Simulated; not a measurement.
# C2H8GeO: the cost of one run

Computed with an electronic-structure code, driven from Python. Level of theory: CAM-B3LYP/6-31G*.

### 1 Starting point

Bond lengths: C1–C2 1.464 Å, C2–Ge3 1.937 Å, Ge3–O4 1.807 Å, C1–H5 1.109 Å, C1–H6 1.151 Å, C1–H7 1.150 Å, C2–H8 1.137 Å, C2–H9 1.124 Å, Ge3–H10 1.598 Å, Ge3–H11 1.527 Å, O4–H12 1.022 Å. Angles (14 of 19 angles, heavy atoms first): C1–C2–Ge3 108.9°, C2–Ge3–O4 112.1°, C1–C2–H8 112.3°, C1–C2–H9 110.0°, Ge3–C2–H8 107.5°, Ge3–C2–H9 110.6°, C2–C1–H5 115.0°, C2–C1–H6 111.1°, C2–C1–H7 110.4°, C2–Ge3–H10 107.7°, C2–Ge3–H11 110.0°, O4–Ge3–H10 106.1°, O4–Ge3–H11 111.9°, Ge3–O4–H12 99.7°.

No structure file is read: the coordinates are typed or built in the script.

### 2 The code

run_spin.py reads:

```python
'''Gap between spin states of C2H8GeO at one geometry.'''

from dataclasses import dataclass

import dft as az


@dataclass
class Options:
    basis_set: str = '6-31G*'
    xc: str = 'CAM-B3LYP'


opts = Options()


def main() -> None:
    geometry_ang = [
        ('C', (-1.4027, 0.1931, 0.2686)),
        ('C', (-0.1225, -0.0077, 0.9495)),
        ('Ge', (1.2215, -0.4771, -0.3643)),
        ('O', (1.57, 0.8874, -1.4966)),
        ('H', (-1.7698, -0.6822, -0.3059)),
        ('H', (-2.2233, 0.5078, 1.0119)),
        ('H', (-1.3362, 1.0846, -0.4553)),
        ('H', (0.2338, 0.9301, 1.4837)),
        ('H', (-0.2204, -0.8174, 1.7228)),
        ('H', (2.5854, -0.7661, 0.4163)),
        ('H', (0.803, -1.7436, -1.1086)),
        ('H', (0.7383, 0.8361, -2.0881)),
    ]
    geometry = az.Crystal.molecule()
    for symbol, xyz in geometry_ang:
        geometry = geometry.atom(symbol, xyz)

    job = (
        geometry.calculation()
        .basis(gaussian=opts.basis_set)
        .functional(opts.xc)
    )
    found = {}
    for unpaired in [0, 2]:
        report = job.spin('collinear', total=unpaired).run(threads=1, backend='cpu').report
        s = unpaired / 2
        found[unpaired] = report['free_energy_ev']
        print(f'2S+1 = {unpaired + 1}: E = {found[unpaired]:.5f} eV, <S^2> = {abs(report["mean_field"]["state"]["spin_squared"]):.3f} (pure state {s * (s + 1):.2f})')
    lowest = min(found, key=found.get)
    for unpaired, e in found.items():
        print(f'multiplicity {unpaired + 1}: {(e - found[lowest]):.3f} eV above the lowest')


if __name__ == '__main__':
    main()
```

### 3 What the engine is handed

The engine receives this input (first run):

```yaml
crystal:
  periodic: [false, false, false]
  atoms:
    - { symbol: C, position_ang: [-1.4027, 0.1931, 0.2686] }
    - { symbol: C, position_ang: [-0.1225, -0.0077, 0.9495] }
    - { symbol: Ge, position_ang: [1.2215, -0.4771, -0.3643] }
    - { symbol: O, position_ang: [1.57, 0.8874, -1.4966] }
    - { symbol: H, position_ang: [-1.7698, -0.6822, -0.3059] }
    - { symbol: H, position_ang: [-2.2233, 0.5078, 1.0119] }
    - { symbol: H, position_ang: [-1.3362, 1.0846, -0.4553] }
    - { symbol: H, position_ang: [0.2338, 0.9301, 1.4837] }
    - { symbol: H, position_ang: [-0.2204, -0.8174, 1.7228] }
    - { symbol: H, position_ang: [2.5854, -0.7661, 0.4163] }
    - { symbol: H, position_ang: [0.803, -1.7436, -1.1086] }
    - { symbol: H, position_ang: [0.7383, 0.8361, -2.0881] }
basis:
  gaussian:
    orbitals: "6-31G*"
hamiltonian:
  xc: cam_b3lyp
magnetization:
  spin_polarized: true
  initial_magnetization: 0.0
```

### 4 The run

Run with:

```console
python run_spin.py
```

What time and memory should one allow on 1 thread of AMD EPYC 9R45 (Zen 5), shared host?

About 11 s, with a peak of 0.4 GiB.
